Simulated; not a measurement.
# 64-atom supercell of diamond Si with displaced atoms, biaxial strain -2.9 %, part 2 of 2

unnamed code, PAW. Earlier steps stand in the parts before.

### 3 HSE06 on the same atoms

Input file in.yaml:

```yaml
crystal:
  lattice:
    - [10.550477, 0.000000, 0.000000]
    - [0.000000, 10.550477, 0.000000]
    - [0.000000, 0.000000, 10.865579]
  atoms:
    - { symbol: Si, position: [0.000987, 0.004805, 0.991800] }
    - { symbol: Si, position: [0.986499, 0.990651, 0.499007] }
    - { symbol: Si, position: [0.986874, 0.501817, 0.006835] }
    - { symbol: Si, position: [0.012004, 0.500274, 0.505061] }
    - { symbol: Si, position: [0.485982, 0.996637, 0.005383] }
    - { symbol: Si, position: [0.499325, 0.007686, 0.509207] }
    - { symbol: Si, position: [0.490479, 0.503419, 0.009544] }
    - { symbol: Si, position: [0.496642, 0.505084, 0.496831] }
    - { symbol: Si, position: [0.122701, 0.118720, 0.122891] }
    - { symbol: Si, position: [0.120758, 0.124663, 0.623065] }
    - { symbol: Si, position: [0.132470, 0.620116, 0.130877] }
    - { symbol: Si, position: [0.141190, 0.619896, 0.632226] }
    - { symbol: Si, position: [0.627232, 0.125634, 0.125136] }
    - { symbol: Si, position: [0.619362, 0.130703, 0.630153] }
    - { symbol: Si, position: [0.618692, 0.632766, 0.126440] }
    - { symbol: Si, position: [0.626365, 0.628675, 0.624375] }
    - { symbol: Si, position: [0.231977, 0.250175, 0.003695] }
    - { symbol: Si, position: [0.234927, 0.237422, 0.500092] }
    - { symbol: Si, position: [0.235502, 0.737036, 0.025086] }
    - { symbol: Si, position: [0.238456, 0.756345, 0.502573] }
    - { symbol: Si, position: [0.749590, 0.250751, 0.989146] }
    - { symbol: Si, position: [0.733240, 0.250900, 0.507568] }
    - { symbol: Si, position: [0.748346, 0.748871, 0.004393] }
    - { symbol: Si, position: [0.757530, 0.754831, 0.504107] }
    - { symbol: Si, position: [0.383506, 0.369993, 0.120054] }
    - { symbol: Si, position: [0.361709, 0.388549, 0.629002] }
    - { symbol: Si, position: [0.368480, 0.877784, 0.131464] }
    - { symbol: Si, position: [0.384810, 0.883888, 0.626684] }
    - { symbol: Si, position: [0.879050, 0.385186, 0.130398] }
    - { symbol: Si, position: [0.884504, 0.368903, 0.617189] }
    - { symbol: Si, position: [0.881409, 0.887037, 0.133279] }
    - { symbol: Si, position: [0.882364, 0.882684, 0.630818] }
    - { symbol: Si, position: [0.256836, 0.998074, 0.260057] }
    - { symbol: Si, position: [0.239799, 0.999991, 0.748030] }
    - { symbol: Si, position: [0.252325, 0.501757, 0.252198] }
    - { symbol: Si, position: [0.242877, 0.501557, 0.761824] }
    - { symbol: Si, position: [0.749807, 0.993168, 0.250564] }
    - { symbol: Si, position: [0.751463, 0.990174, 0.747310] }
    - { symbol: Si, position: [0.744131, 0.494986, 0.257567] }
    - { symbol: Si, position: [0.754579, 0.492362, 0.753879] }
    - { symbol: Si, position: [0.380697, 0.116564, 0.372395] }
    - { symbol: Si, position: [0.384637, 0.116441, 0.875455] }
    - { symbol: Si, position: [0.381445, 0.618877, 0.371484] }
    - { symbol: Si, position: [0.372032, 0.618657, 0.875343] }
    - { symbol: Si, position: [0.871162, 0.130310, 0.384032] }
    - { symbol: Si, position: [0.877978, 0.123172, 0.872622] }
    - { symbol: Si, position: [0.864496, 0.609145, 0.390902] }
    - { symbol: Si, position: [0.865334, 0.622737, 0.866131] }
    - { symbol: Si, position: [0.002904, 0.263404, 0.234449] }
    - { symbol: Si, position: [0.991335, 0.252663, 0.740938] }
    - { symbol: Si, position: [0.989568, 0.756421, 0.241403] }
    - { symbol: Si, position: [0.992759, 0.742157, 0.753544] }
    - { symbol: Si, position: [0.491092, 0.249199, 0.261875] }
    - { symbol: Si, position: [0.493024, 0.242882, 0.760143] }
    - { symbol: Si, position: [0.499796, 0.736101, 0.240498] }
    - { symbol: Si, position: [0.504690, 0.739158, 0.763127] }
    - { symbol: Si, position: [0.128060, 0.377600, 0.374758] }
    - { symbol: Si, position: [0.128028, 0.375289, 0.880499] }
    - { symbol: Si, position: [0.132571, 0.882496, 0.378018] }
    - { symbol: Si, position: [0.127291, 0.874479, 0.882918] }
    - { symbol: Si, position: [0.615823, 0.381133, 0.368736] }
    - { symbol: Si, position: [0.640868, 0.374865, 0.869130] }
    - { symbol: Si, position: [0.630528, 0.876524, 0.389298] }
    - { symbol: Si, position: [0.623445, 0.885816, 0.868878] }
  symmetry: { detect: false }
kpoints:
  mp_grid: { grid: [1, 1, 1], shift: [0.25, 0.25, 0.25] }
hamiltonian:
  xc: hse06
scf:
  occupations: { method: fermi_dirac, width: 0.01 }
output:
  forces: true
  eigenvalues: true
  populations: true
  eigenstates: { kpoints: [[0.25, 0.25, 0.25]], e_range: [-6.0, 6.0], localisation: true }
```

On the command line:

```
$ dft run in.yaml --threads 2 --pin off --max-ram 30400MiB --runs-dir r --events-out ev --progress --plain --backend cuda --devices 0, --max-vram 18GiB
```

The log of the run:

```text
Pseudopotentials: kind: paw
Functional definition: HSE06
  parameter a = 0.25
  parameter omega = 0.11/bohr
  exchange = pbe_x - a*pbe_x_sr(omega) + a*exact_x_sr(omega)
  correlation = pbe_c
Crystal: 64 atoms, lattice volume = 1209.475 Å³
Basis set: ecut = 420 eV, 23657 PW (Γ), exchange–correlation on 144×144×150 points (8 copies of the dense FFT grid, shifted against one another)
Bands: 192, of which v1, the nominal top of the filled ones, is band 128 counted from 1 (127 counted from 0)
Symmetry: 1 space group operations
k-points: 1
Non-local potential: Si, projectors of the file, l = 0: 2, l = 1: 2, l = 2: 2
PAW form: soft (Blöchl's): semilocal exchange-correlation on the pseudo side does not see the compensation charge
PAW frozen core: Si, regenerated for the run's functional, and the local potential with it (the file was generated under x = pbe(κ = 0.804, μ = 0.2195149727645171), c = pbe(β = 0.06672455060314922))
PAW one-centre angular grid: Si, 110 points (default); XC on 64 Gauss nodes
Initial density: superposition of atomic densities (neutral atoms: chi_scale 0, normalization atom), corrected by the library's trained network
Initial wavefunctions: pseudopotential atomic-orbital guess
Functional: x = pbe(κ = 0.804, μ = 0.2195149727645171), c = pbe(β = 0.06672455060314922), warm-up for x = pbe(κ = 0.804, μ = 0.2195149727645171) + 0.25 (exact − pbe) at short range (hse, ω = 0.20786987370883472 Å⁻¹), c = pbe(β = 0.06672455060314922); HSE06 as pw.x's `hse` composes it (authors' and Libxc's form: `xc: wpbeh`)
SCF iter   1: F=—  HF=-40679.059180 eV  |F-HF|=—  |Δ(HF+E_count)|=         —  Δρ=3.08e-3  dr2=1.21e-1  ethr=1.77e-3  ⟨swp⟩=13.0  Hψ=1160  notcnv=0
preconditioner: auto → none  [insulator: Δε(μ)=0.446 eV  Ē_g=8.005 eV  σ=0.010 eV  W_gap=1.00  n_scr=186 (ndim 8)  ℏωp=17.1 eV  f_vac=0.000  D(μ)=0.00/eV (n_scr^D=0)]
SCF iter   2: F=—  HF=-40679.052735 eV  |F-HF|=—  |Δ(HF+E_count)|=   6.44e-3  Δρ=1.44e-3  dr2=2.09e-2  ethr=4.74e-5  ⟨swp⟩=5.0  Hψ=510  notcnv=0
SCF iter   3: F=—  HF=-40679.055438 eV  |F-HF|=—  |Δ(HF+E_count)|=   2.70e-3  Δρ=3.79e-4  dr2=7.45e-3  ethr=8.15e-6  ⟨swp⟩=9.0  Hψ=548  notcnv=0
iter 4 solved again at ethr=1.53e-7 eV; its pass at ethr=2.91e-6 eV (dr2=3.92e-4 eV) is discarded
SCF iter   4: F=—  HF=-40679.054295 eV  |F-HF|=—  |Δ(HF+E_count)|=   1.14e-3  Δρ=1.14e-4  dr2=4.04e-4  ethr=1.53e-7  ⟨swp⟩=3.0  Hψ=872  notcnv=0
SCF iter   5: F=—  HF=-40679.054265 eV  |F-HF|=—  |Δ(HF+E_count)|=   3.02e-5  Δρ=3.03e-5  dr2=2.08e-5  ethr=1.53e-7  ⟨swp⟩=3.0  Hψ=329  notcnv=0
SCF iter   6: F=-40679.054273 eV  HF=-40679.054275 eV  |F-HF|=2.18e-6  |Δ(HF+E_count)|=   1.04e-5  Δρ=1.15e-5  dr2=4.19e-6  ethr=8.14e-9  ⟨swp⟩=4.0  Hψ=473  notcnv=0
SCF 1 stopped early in 6 iterations: F = -40679.054273 eV  dr2 = 4.19e-6
Initial density: handed on by an earlier stage of this run
Initial wavefunctions: those handed on with the density
Functional: x = pbe(κ = 0.804, μ = 0.2195149727645171) + 0.25 (exact − pbe) at short range (hse, ω = 0.20786987370883472 Å⁻¹), c = pbe(β = 0.06672455060314922); HSE06 as pw.x's `hse` composes it (authors' and Libxc's form: `xc: wpbeh`)
Exchange kernel: α = 0.2500, screened, ω = 0.2079 Å⁻¹, Wigner–Seitz truncation, v(0) = 934.7660 eV·Å³, q-mesh 1×1×1, nearest image of the exchange supercell L = 10.55 Å, pair-density grid 40×40×40, without the augmentation charges, whose exchange is taken in its separable form (sized by the pseudopotential files, 72×72×75 at the most)
Frozen-core exchange: fock
SCF iter   1: F=—  HF=-40710.652437 eV  |F-HF|=—  |Δ(HF+E_count)|=         —  Δρ=2.98e-3  dr2=8.47e-2  ethr=1.64e-8  ⟨swp⟩=16.0  Hψ=1508  notcnv=0
preconditioner: auto → none  [insulator: Δε(μ)=0.968 eV  Ē_g=9.260 eV  σ=0.010 eV  W_gap=1.00  n_scr=186 (ndim 8)  ℏωp=17.1 eV  f_vac=0.000  D(μ)=0.00/eV (n_scr^D=0)]
SCF iter   2: F=—  HF=-40710.619457 eV  |F-HF|=—  |Δ(HF+E_count)|=   3.30e-2  Δρ=1.38e-3  dr2=2.53e-2  ethr=1.64e-8  ⟨swp⟩=5.0  Hψ=858  notcnv=0
SCF iter   3: F=—  HF=-40710.713944 eV  |F-HF|=—  |Δ(HF+E_count)|=   9.45e-2  Δρ=7.56e-4  dr2=1.56e-2  ethr=1.64e-8  ⟨swp⟩=5.0  Hψ=919  notcnv=0
SCF iter   4: F=—  HF=-40710.720340 eV  |F-HF|=—  |Δ(HF+E_count)|=   6.40e-3  Δρ=5.77e-4  dr2=5.85e-2  ethr=1.64e-8  ⟨swp⟩=6.0  Hψ=931  notcnv=0  recentre
SCF iter   5: F=—  HF=-40710.710968 eV  |F-HF|=—  |Δ(HF+E_count)|=   9.37e-3  Δρ=3.14e-4  dr2=4.46e-3  ethr=1.64e-8  ⟨swp⟩=6.0  Hψ=909  notcnv=0
SCF iter   6: F=—  HF=-40710.710198 eV  |F-HF|=—  |Δ(HF+E_count)|=   7.69e-4  Δρ=9.26e-5  dr2=6.36e-4  ethr=1.64e-8  ⟨swp⟩=5.0  Hψ=558  notcnv=0
SCF iter   7: F=—  HF=-40710.712921 eV  |F-HF|=—  |Δ(HF+E_count)|=   2.72e-3  Δρ=1.23e-4  dr2=2.16e-4  ethr=1.64e-8  ⟨swp⟩=5.0  Hψ=658  notcnv=0
SCF iter   8: F=-40710.712849 eV  HF=-40710.712853 eV  |F-HF|=3.75e-6  |Δ(HF+E_count)|=   6.85e-5  Δρ=2.06e-5  dr2=1.80e-5  ethr=1.64e-8  ⟨swp⟩=3.0  Hψ=448  notcnv=0
SCF 2 stopped early in 8 iterations: F = -40710.712849 eV  dr2 = 1.80e-5
  Residual-converged pass: ⟨swp⟩=4.0  Hψ=514  notcnv=0  max |occ|·‖R‖ = 4.9e-6 eV (tolerance 6.7e-6 eV)  dr2=1.81e-5  dr2_onsite=4.10e-8  max |Δocc| = 0.0e0
hybrid outer 1: dexx = +1.164e-1 eV, tail = 5.58e-5 eV
SCF iter   1: F=—  HF=-40710.711321 eV  |F-HF|=—  |Δ(HF+E_count)|=         —  Δρ=1.62e-5  dr2=1.08e-5  ethr=1.09e-7  ⟨swp⟩=7.0  Hψ=537  notcnv=0
preconditioner: auto → none  [insulator: Δε(μ)=0.999 eV  Ē_g=9.274 eV  σ=0.010 eV  W_gap=1.00  n_scr=186 (ndim 8)  ℏωp=17.1 eV  f_vac=0.000  D(μ)=0.00/eV (n_scr^D=0)]
SCF iter   2: F=—  HF=-40710.711319 eV  |F-HF|=—  |Δ(HF+E_count)|=   1.94e-6  Δρ=4.00e-6  dr2=2.49e-6  ethr=3.99e-9  ⟨swp⟩=3.0  Hψ=363  notcnv=0
SCF iter   3: F=—  HF=-40710.711319 eV  |F-HF|=—  |Δ(HF+E_count)|=   2.90e-7  Δρ=2.41e-6  dr2=2.02e-7  ethr=7.44e-10  ⟨swp⟩=3.0  Hψ=331  notcnv=0
SCF iter   4: F=—  HF=-40710.711320 eV  |F-HF|=—  |Δ(HF+E_count)|=   1.26e-6  Δρ=2.11e-6  dr2=1.41e-7  ethr=1.97e-11  ⟨swp⟩=7.0  Hψ=773  notcnv=0
SCF iter   5: F=-40710.711320 eV  HF=-40710.711320 eV  |F-HF|=2.14e-8  |Δ(HF+E_count)|=   2.75e-8  Δρ=5.18e-7  dr2=3.00e-8  ethr=1.97e-11  ⟨swp⟩=4.0  Hψ=394  notcnv=0
SCF 3 converged in 5 iterations: F = -40710.711320 eV  dr2 = 3.00e-8
  Residual-converged pass: ⟨swp⟩=3.0  Hψ=354  notcnv=0  max |occ|·‖R‖ = 3.7e-6 eV (tolerance 4.2e-6 eV)  dr2=3.09e-8  dr2_onsite=8.45e-11  max |Δocc| = 0.0e0
[... from here the SCF cycle lines were not kept, up to the last twenty ...]
hybrid outer 2: dexx = +1.510e-6 eV, tail = 6.07e-8 eV, Δε = 3.22e-4 eV (about 1.75e-5 eV left of the loop's levels), ΔF = 2.09e-3 eV/Å (tail 4.27e-4)
NSCF: frozen V_eff on 1 k-points
hybrid SCF converged: 2 outer / 13 inner (+6 warm-up), last move |dexx| = 1.51e-6 eV, tail = 6.07e-8 eV
Stability not checked: this state was not tested for a lower state beside it, because the functional holds exact exchange (a hybrid, or Hartree-Fock), whose exchange loop this test does not read (fock_operator; see scf.lower_state_search)
Free energy (F): -40710.711320 eV
Harris-Foulkes:  -40710.711320 eV  (|F-HF|=2.14e-8)
Internal energy: -40710.711320 eV  (E = F + TS)
E sigma→0 (E₀):  -40710.711320 eV
Fermi energy:    7.028286 eV
--- Per-component energies (eV) ---
  E_band       = 185.674688
  E_kinetic    = 2660.669594
  E_local      = -1652.610306  (includes V_loc(G=0)·N_el)
  E_nonlocal   = 1659.214994
  E_hartree    = 468.110427
  E_xc         = -2905.095202
  E_vxc        = -2476.247779  (∫ρ·V_xc dr)
  E_exx        = -363.363295  (= α·E_x^exact, valence–valence)
  E_paw        = -33146.000200  (= ΣΔE_a)
  E_vpaw       = -214.847466  (= ΣTr[D̂ρ^β])
  E_aug_tail   = 0.000391  (compensation charges beyond the density's cutoff)
  E_ewald      = -7427.854279
  E_core_change = -3.783445  (= ΣΔE_core)
  E_smearing   = -0.000000  (= −TS)
  E_closure    = 0.000001  (closes the sum)
  Σ components = -40710.711320   (vs F -40710.711320, Δ=0.00e0)
--- Forces (eV/Å), atoms counted from 1 ---
  atom   1  Si    -0.14301003    -0.83984601     1.09245996
  atom   2  Si     2.39177467     2.07752364    -1.08078625
  atom   3  Si     2.25613898     1.32504292    -2.02827709
  atom   4  Si    -0.22185663    -0.00624029    -0.08742265
  atom   5  Si     2.36602711    -0.01960996     0.10918054
  atom   6  Si     1.11391280    -0.46278780    -1.33002741
  atom   7  Si     2.54267044    -0.24244528    -2.07742908
  atom   8  Si     0.52248450    -0.65246113     1.56518207
  atom   9  Si     0.04000408     0.01629888     1.36228255
  atom  10  Si    -1.86940736    -1.28187942     0.74715433
  atom  11  Si    -4.93942341    -2.16386858     2.37281693
  atom  12  Si    -2.59468352     1.62646037    -0.42093392
  atom  13  Si    -0.75647870     0.04133104     0.23936633
  atom  14  Si     0.36443034    -0.89426677     1.32050194
  atom  15  Si     2.53796351    -2.68698402    -1.32184376
  atom  16  Si     0.33093268    -0.75406685     0.51486124
  atom  17  Si     3.58772143    -0.92147945    -0.25151155
  atom  18  Si     2.61316957     1.68613870    -1.12153163
  atom  19  Si     3.80691499     3.84739078    -4.90849214
  atom  20  Si     3.13099174    -0.73583408     0.12575592
  atom  21  Si     1.11684823    -0.59119813     2.31040697
  atom  22  Si     1.36079388     1.10506342    -1.55834605
  atom  23  Si     0.41839851     1.50746099    -0.85359888
  atom  24  Si    -0.10906939    -0.38286428     1.01069224
  atom  25  Si    -2.59584085    -0.85123852     1.34083839
  atom  26  Si     0.96314056    -2.36075759    -0.56454523
  atom  27  Si     0.28784947    -2.04200833    -0.07819730
  atom  28  Si    -1.80443458    -2.21804781     1.29694931
  atom  29  Si    -2.94713060    -1.04872430    -0.68755148
  atom  30  Si    -2.17266633     1.51069253    -0.50576415
  atom  31  Si    -0.91906536    -0.25562332    -2.97396593
  atom  32  Si    -0.55779622    -2.71032368     0.42799661
  atom  33  Si    -1.18372343     0.78720086    -1.56739563
  atom  34  Si     1.66884432    -0.19372903     0.39119316
  atom  35  Si     1.12003286    -1.47312022    -0.14033337
  atom  36  Si     1.00095186    -0.65851930    -0.00250710
  atom  37  Si    -0.64594143     1.69323457     1.20998572
  atom  38  Si    -0.34291274     2.63612057    -0.17784614
  atom  39  Si     0.27818035     1.33897855    -1.63950043
  atom  40  Si     0.34142151     0.64512523    -3.54541064
  atom  41  Si    -1.10821309     1.06157833     2.16299611
  atom  42  Si    -3.89739356     0.57933752     0.70056304
  atom  43  Si    -1.89824618     1.98959457     0.37535953
  atom  44  Si    -0.60907215     1.14997791     1.96811348
  atom  45  Si    -0.30762752     0.49815122    -1.56924879
  atom  46  Si    -0.87572361     0.52001753    -0.89664553
  atom  47  Si     1.38723051     1.73492535    -1.32084527
  atom  48  Si     0.32962927     0.38404880     2.57008219
  atom  49  Si     0.53709890    -2.17461323     2.84299736
  atom  50  Si     2.10205329    -1.08572811     2.02076335
  atom  51  Si     2.06396199    -2.37605650     2.81532222
  atom  52  Si     2.01567383     0.99228673    -0.59279718
  atom  53  Si     1.43848879     0.03540097    -2.29282335
  atom  54  Si     0.88751641     2.78348249    -1.45434962
  atom  55  Si    -1.43481193     3.77794983     3.08294846
  atom  56  Si    -0.32107445     1.54892076    -1.45746136
  atom  57  Si    -0.26477342    -0.71106379    -0.49551924
  atom  58  Si    -3.12177289     0.19028011    -0.37230094
  atom  59  Si    -2.85944197    -1.02272732    -0.35315770
  atom  60  Si    -0.27793173    -1.59406208    -0.30623209
  atom  61  Si    -0.13819193    -1.39651369     2.00556100
  atom  62  Si    -4.02930789    -0.13725632     1.26056791
  atom  63  Si    -1.28074395    -0.27956675    -1.67367528
  atom  64  Si    -0.69550988    -1.86455208     2.46538227
  max |Σ_I F_I| component: 4.88e-5 eV/Å
--- Band table (eV) ---
  k-point 0: bands = ["-7.0776", "-6.5709", "-6.4538", "-6.3762", "-5.9733", "-5.8809", "-5.7713", "-5.4507", "-5.3816", "-5.1920", "-5.1715", "-4.9371", "-4.7756", "-4.7263", "-4.6631", "-4.6192", "-4.5522", "-4.4494", "-4.3403", "-4.2365", "-4.0168", "-3.9117", "-3.8065", "-3.5829", "-3.4927", "-3.3844", "-3.2986", "-3.2342", "-3.1925", "-3.0551", "-2.9606", "-2.9186", "-1.7704", "-1.6675", "-1.6041", "-1.4737", "-1.4287", "-1.3980", "-1.3624", "-1.2730", "-1.1953", "-1.1155", "-1.0487", "-1.0281", "-0.9193", "-0.7582", "-0.6970", "-0.4088", "-0.2611", "-0.2348", "-0.1844", "-0.0859", "-0.0052", "0.1086", "0.8637", "1.0093", "1.0448", "1.2062", "1.3123", "1.3979", "1.5467", "1.6527", "1.6972", "1.7388", "1.7949", "1.8405", "1.9069", "1.9348", "2.0887", "2.3733", "2.4335", "2.4786", "2.5484", "2.6049", "2.6448", "2.6525", "2.6922", "2.7481", "2.8068", "2.8486", "2.9451", "2.9886", "3.0278", "3.0566", "3.0927", "3.1528", "3.2075", "3.2330", "3.2992", "3.3373", "3.3968", "3.5200", "3.5801", "3.7220", "3.7781", "3.8099", "3.8540", "3.9646", "4.0122", "4.0648", "4.1357", "4.2032", "4.2460", "4.2700", "4.3055", "4.3927", "4.4054", "4.4737", "4.5087", "4.5534", "4.6244", "4.7093", "4.7538", "4.7702", "4.8507", "4.9342", "5.0640", "5.1364", "5.1842", "5.3051", "5.4485", "5.5106", "5.5452", "5.6523", "5.7210", "5.9181", "6.0413", "6.5286", "7.5279", "7.6515", "7.9204", "8.1487", "8.2292", "8.5059", "8.5585", "8.7533", "8.8313", "8.8883", "8.9568", "8.9996", "9.0901", "9.1222", "9.1461", "9.1869", "9.2670", "9.2970", "9.3923", "9.4573", "9.4950", "9.5344", "9.5932", "9.6486", "9.6895", "9.7581", "9.8112", "9.8706", "9.9238", "9.9566", "10.0004", "10.0413", "10.0910", "10.1659", "10.1848", "10.2077", "10.2498", "10.3325", "10.3850", "10.4392", "10.5661", "10.5859", "10.6381", "10.7298", "10.7877", "10.7960", "10.8482", "10.9319", "10.9550", "11.0226", "11.0327", "11.0652", "11.0723", "11.1147", "11.1758", "11.2189", "11.2446", "11.2774", "11.3044", "11.3667", "11.4089", "11.4608", "11.4995", "11.5619"]
--- Löwdin populations: 64 sites ---
  site symbol       q [e]
     0     Si      3.9445
     1     Si      3.9538
     2     Si      3.9536
     3     Si      3.9526
     4     Si      3.9467
     5     Si      3.9422
     6     Si      3.9490
     7     Si      3.9482
     8     Si      3.9466
     9     Si      3.9705
    10     Si      3.9679
    11     Si      3.9355
    12     Si      3.9597
    13     Si      3.9547
    14     Si      3.9456
    15     Si      3.9580
    16     Si      3.9694
    17     Si      3.9575
    18     Si      3.9492
    19     Si      3.9670
    20     Si      3.9530
    21     Si      3.9591
    22     Si      3.9804
    23     Si      3.9591
    24     Si      3.9661
    25     Si      3.9687
    26     Si      3.9556
    27     Si      3.9801
    28     Si      3.9554
    29     Si      3.9641
    30     Si      3.9534
    31     Si      3.9506
    32     Si      3.9351
    33     Si      3.9590
    34     Si      3.9739
    35     Si      3.9351
    36     Si      3.9591
    37     Si      3.9433
    38     Si      3.9442
    39     Si      3.9687
    40     Si      3.9504
    41     Si      3.9742
    42     Si      3.9624
    43     Si      3.9552
    44     Si      3.9812
    45     Si      3.9569
    46     Si      3.9463
    47     Si      3.9528
    48     Si      3.9541
    49     Si      3.9572
    50     Si      3.9783
    51     Si      3.9639
    52     Si      3.9563
    53     Si      3.9660
    54     Si      3.9684
    55     Si      3.9578
    56     Si      3.9605
    57     Si      3.9585
    58     Si      3.9590
    59     Si      3.9568
    60     Si      3.9536
    61     Si      3.9785
    62     Si      3.9765
    63     Si      3.9606
  spilling = 0.010464 (of n_electrons = 256.000000)
```

It took 53 s on 1 × data-centre GPU with 2 threads, shared host; peak host memory 2.7 GiB.

Spacing of the frontier levels at the single k point (¼, ¼, ¼): 1.00 eV (6.529 to 7.528 eV).

The states next to the gap (eigenstates.tsv), from the top filled level:

| level (eV) | spin | filling | atoms sharing it | main element | its share | largest atom |
| --- | --- | --- | --- | --- | --- | --- |
| -0.49 | both | 2.00 | 46.2 | Si | 1.00 | – |
| 0.00 | both | 2.00 | 57.4 | Si | 1.00 | – |
| 1.00 | both | 0.00 | 59.5 | Si | 1.00 | – |
| 1.12 | both | 0.00 | 61.4 | Si | 1.00 | – |
| 1.39 | both | 0.00 | 61.6 | Si | 1.00 | – |

Forces on the displaced atoms, rms: Si 2.91 eV/Å; the largest is 7.31 eV/Å.

Against PBE, the force components have a slope of 1.053 and differ by 0.089 eV/Å rms.

### 4 What came out

The summary covers parts 1 to 2.

```
level        time  top filled to lowest empty (eV)  force change (eV/Å rms)
  PBE  17 s (GPU)                             0.43                        0
HSE06  53 s (GPU)                             1.00                    0.089
```

At the same k points, PBE gives a spacing 0.57 eV smaller than the 1.00 eV of HSE06. The price of HSE06 is about 3.1 times the time of PBE here. HSE06 forces are 5 % stiffer than those of PBE by the slope, and differ by 0.09 eV/Å rms. With one k point the spacing samples only the states that fold onto it, so it can exceed the gap over the zone.
